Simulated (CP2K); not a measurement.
**Two attempts at CH8B2N− (SMILES B[BH2-]NC)**

Wanted: energy and gradient of CH8B2N−, GFN1-xTB.

The calculation is run with CP2K 2026.2.

3 further runs of the same task are left out: 3 set aside as unsound or not needed.

## 1. The system as given

CH8B2N−: 12 atoms, total charge -1, spin state singlet. SMILES: `B[BH2-]NC`. One bond was lengthened or shortened from a relaxed shape.

Bond lengths: B1–B2 1.667 Å, B2–N3 1.572 Å, N3–C4 1.431 Å, B1–H5 1.198 Å, B1–H6 1.200 Å, B2–H7 1.227 Å, B2–H8 1.272 Å, N3–H9 1.119 Å, C4–H10 1.093 Å, C4–H11 1.116 Å, C4–H12 1.107 Å. Some angles: B1–B2–N3 116.4°, B2–N3–C4 114.8°, B1–B2–H7 118.5°, B1–B2–H8 98.8°, N3–B2–H7 107.3°, N3–B2–H8 109.0°, B2–B1–H5 122.7°, B2–B1–H6 125.3°, B2–N3–H9 109.2°, C4–N3–H9 108.7°.

## 2. Try one

File molecule.xyz:

```xyz
12

B     -1.372400     1.693030     0.006090
B     -0.279130     0.543230    -0.506210
N      0.596480    -0.135630     0.608910
C      0.720650    -2.179810    -0.082020
H     -1.938620     2.430530    -0.749680
H     -1.853260     1.751450     1.103560
H      0.469590     0.821810    -1.437950
H     -1.098030    -0.312890    -0.968420
H      0.018310    -0.308810     1.428120
H      1.858490    -1.166260    -0.646150
H      0.520650    -2.179810    -0.082020
H      1.857960    -1.772990     1.025000
```

File qs.inp:

```
&GLOBAL
    PROJECT qs
    RUN_TYPE ENERGY_FORCE
    PRINT_LEVEL MEDIUM
&END

&FORCE_EVAL
    METHOD QS
    &DFT
        CHARGE -1
        &QS
            METHOD XTB
            EPS_DEFAULT 1.0E-10
            &XTB
                GFN_TYPE TBLITE
                &TBLITE
                    METHOD GFN1
                &END
                CHECK_ATOMIC_CHARGES F
            &END
        &END
        &POISSON
            PERIODIC NONE
            POISSON_SOLVER ANALYTIC
        &END
        ! SCF settings
        &SCF
            SCF_GUESS ATOMIC
            EPS_SCF 1.0E-07
            MAX_SCF 62
            ADDED_MOS 8
            &DIAGONALIZATION
                ALGORITHM STANDARD
            &END
            &MIXING
                METHOD DIRECT_P_MIXING
                ALPHA 0.4
            &END
        &END
        ! extra output
        &PRINT
            &MOMENTS
                PERIODIC F
                REFERENCE COM
                MAX_MOMENT 1
            &END
            &MO ON
                ENERGIES T
                OCCUPATION_NUMBERS T
                NDIGITS 6
                &EACH
                    QS_SCF 0
                &END
                ADD_LAST NUMERIC
            &END
            &HIRSHFELD OFF
            &END
        &END
    &END
    &SUBSYS
        &CELL
            ABC 13.8 14.6 12.9
            PERIODIC NONE
        &END
        &TOPOLOGY
            COORD_FILE_NAME molecule.xyz
            COORD_FILE_FORMAT XYZ
            &CENTER_COORDINATES
            &END
        &END
    &END
    ! extra output
    &PRINT
        &FORCES ON
        &END
    &END
&END
```

Command:

```console
$ OMP_NUM_THREADS=1 cp2k.psmp -i qs.inp -o qs.out
```

What it wrote:

```text
CP2K| version string:                                       CP2K version 2026.2
[...]
 GLOBAL| Method name                                                        CP2K
[...]
 GLOBAL| Run type                                                   ENERGY_FORCE
[...]
                             - Atoms:                                         12
[...]
                             - Spherical basis functions:                     32
[...]
 *** WARNING in particle_methods.F:720 :: The distance between the atoms 4 ***
 *** and 11 is only 0.200 angstrom and thus smaller than the threshold of  ***
 *** 0.500 angstrom                                                        ***
[...]
 Number of electrons:                                                         24
[...]
  *** SCF run converged in    21 steps ***
[...]
  Fermi energy:                                                -0.14422647191237
[...]
 TB_DIPOLE| Moment [Debye]          0.47348820      -1.66479508       1.17996897
 TB_DIPOLE| Derivative [a.u.]       0.00000000       0.00000000       0.00000000
[...]
 ENERGY| Total FORCE_EVAL ( QS ) energy [hartree]             -3.498151575490533
 FORCES| Atomic forces [hartree/bohr]
 FORCES|   Atom     x               y               z               |f|
 FORCES|      1  9.86918374E-03 -1.14623802E-02 -2.65317116E-03   1.53566358E-02
 FORCES|      2 -1.51077378E-03 -3.02310934E-04 -2.24495467E-03   2.72280201E-03
 FORCES|      3 -1.98498551E-02 -2.68480873E-02 -1.68447470E-02   3.73976208E-02
 FORCES|      4  3.73016518E+01  1.50841962E-01  5.65595292E-02   3.73019997E+01
 FORCES|      5 -1.57026363E-03  2.92466269E-03 -4.18976284E-03   5.34541789E-03
 FORCES|      6 -1.17224701E-03  4.76271678E-04  5.51410454E-03   5.65741519E-03
 FORCES|      7 -3.74855658E-03  2.99581731E-03  3.12316086E-05   4.79870537E-03
 FORCES|      8  1.87199384E-03  8.49168222E-03  3.51878112E-03   9.38055694E-03
 FORCES|      9 -1.74669641E-03 -3.22675286E-03  2.20865292E-03   4.28264288E-03
 FORCES|     10 -5.95748330E-02 -6.21744791E-02  1.98775277E-03   8.61323269E-02
 FORCES|     11 -3.71670088E+01 -1.73801017E-02 -5.44857109E-03   3.71670133E+01
 FORCES|     12 -5.72109359E-02 -4.43362841E-02 -3.84388454E-02   8.19532922E-02
 FORCES| Sum     3.88578059E-16 -3.46944695E-17 -1.38777878E-16
[...]
```

Run time: 1.1 s. Hardware: 1 thread of AMD EPYC 7R43 (Zen 3), shared host; peak memory 0.18 GiB.

## 3. What went wrong

The program ended normally, but the settings are unsound, so its numbers aren't properties of the molecule.

What is wrong: two atoms lie on top of or far too near each other. As the program read them, the closest atoms are 0.20 Å apart, against 1.09 Å in the sound input.

## 4. Second attempt

File molecule.xyz:

```xyz
12

B     -1.314576     1.710350    -0.075841
B     -0.221306     0.560550    -0.588141
N      0.654304    -0.118310     0.526979
C      1.277784    -1.346350     0.136829
H     -1.880796     2.447850    -0.831611
H     -1.795436     1.768770     1.021629
H      0.527414     0.839130    -1.519881
H     -1.040206    -0.295570    -1.050351
H      0.018310    -0.308810     1.428120
H      1.916314    -1.148940    -0.728081
H      0.578474    -2.162490    -0.163951
H      1.915784    -1.755670     0.943069
```

File qs.inp:

```
&GLOBAL
  PROJECT qs
  RUN_TYPE ENERGY_FORCE
  PRINT_LEVEL MEDIUM
&END

&FORCE_EVAL
  METHOD QUICKSTEP
  &DFT
    CHARGE -1
    &QS
      METHOD XTB
      EPS_DEFAULT 1.0E-10
      &XTB
        GFN_TYPE TBLITE
        &TBLITE
          METHOD GFN1
        &END
        CHECK_ATOMIC_CHARGES F
      &END
    &END
    &POISSON
      PERIODIC NONE
      POISSON_SOLVER ANALYTIC
    &END
    &SCF
      SCF_GUESS ATOMIC
      EPS_SCF 1.0E-07
      MAX_SCF 150
      ADDED_MOS 8
      &DIAGONALIZATION
        ALGORITHM STANDARD
      &END
      &MIXING
        METHOD DIRECT_P_MIXING
        ALPHA 0.4
      &END
    &END
    &PRINT
      &MOMENTS
        PERIODIC F
        REFERENCE COM
        MAX_MOMENT 1
      &END
      &MO ON
        ENERGIES T
        OCCUPATION_NUMBERS T
        NDIGITS 6
        &EACH
          QS_SCF 0
        &END
        ADD_LAST NUMERIC
      &END
      &HIRSHFELD OFF
      &END
    &END
  &END
  &SUBSYS
    &CELL
      ABC 13.8 14.6 12.9
      PERIODIC NONE
    &END
    &TOPOLOGY
      COORD_FILE_NAME molecule.xyz
      COORD_FILE_FORMAT XYZ
      &CENTER_COORDINATES
      &END
    &END
  &END
  &PRINT
    &FORCES ON
    &END
  &END
&END
```

Command:

```console
$ OMP_NUM_THREADS=1 cp2k.psmp -i qs.inp -o qs.out
```

What it wrote:

```text
CP2K| version string:                                       CP2K version 2026.2
[...]
 GLOBAL| Method name                                                        CP2K
[...]
 GLOBAL| Run type                                                   ENERGY_FORCE
[...]
                             - Atoms:                                         12
[...]
                             - Spherical basis functions:                     32
[...]
 Number of electrons:                                                         24
[...]
  *** SCF run converged in    14 steps ***
[...]
  Fermi energy:                                                -0.08133360398930
[...]
 TB_DIPOLE| Moment [Debye]          1.91225807      -2.51432768       1.39961121
 TB_DIPOLE| Derivative [a.u.]       0.00000000       0.00000000       0.00000000
[...]
 ENERGY| Total FORCE_EVAL ( QS ) energy [hartree]            -12.584565463089511
 FORCES| Atomic forces [hartree/bohr]
 FORCES|   Atom     x               y               z               |f|
 FORCES|      1  1.23428391E-02 -1.20875638E-02 -5.19581356E-03   1.80402703E-02
 FORCES|      2 -7.63335244E-03  3.05982979E-03 -3.07539081E-03   8.78001461E-03
 FORCES|      3 -3.36914257E-02 -2.40219568E-04  5.35484208E-02   6.32661303E-02
 FORCES|      4  5.12008645E-03 -1.39843469E-02 -2.19632262E-03   1.50532746E-02
 FORCES|      5 -2.97481864E-03  3.89611465E-03 -4.27084235E-03   6.50148826E-03
 FORCES|      6 -1.95086744E-03  6.72125420E-04  6.06693199E-03   6.40822129E-03
 FORCES|      7 -2.30201730E-03  2.74422215E-03 -5.27720388E-04   3.62057007E-03
 FORCES|      8  6.01373727E-04  2.90725381E-03  8.75906463E-04   3.09531698E-03
 FORCES|      9  3.08314282E-02  6.95228866E-03 -4.45006470E-02   5.45822212E-02
 FORCES|     10  2.10078528E-03 -2.65134709E-04 -1.03482519E-03   2.35678985E-03
 FORCES|     11 -6.59586864E-04  3.84668476E-03  2.02973693E-03   4.39907609E-03
 FORCES|     12 -1.78444432E-03  2.49874576E-03 -1.71943426E-03   3.51915133E-03
 FORCES| Sum    -3.03576608E-16 -1.04083409E-16 -2.15756232E-16
[...]
```

It took 1.1 s on 1 thread of AMD EPYC 7R43 (Zen 3), shared host; peak memory 0.19 GiB.

## 5. Summary of results

Level: GFN1-xTB.

| quantity | value |
| --- | --- |
| total energy | -12.58457 Eh |
| HOMO energy | -4.25 eV |
| LUMO energy | -1.32 eV |
| HOMO–LUMO gap | 2.93 eV |
| largest force on an atom | 3.253 eV/Å |

**Reading.** The first attempt's energy was +247.254 eV off this one.
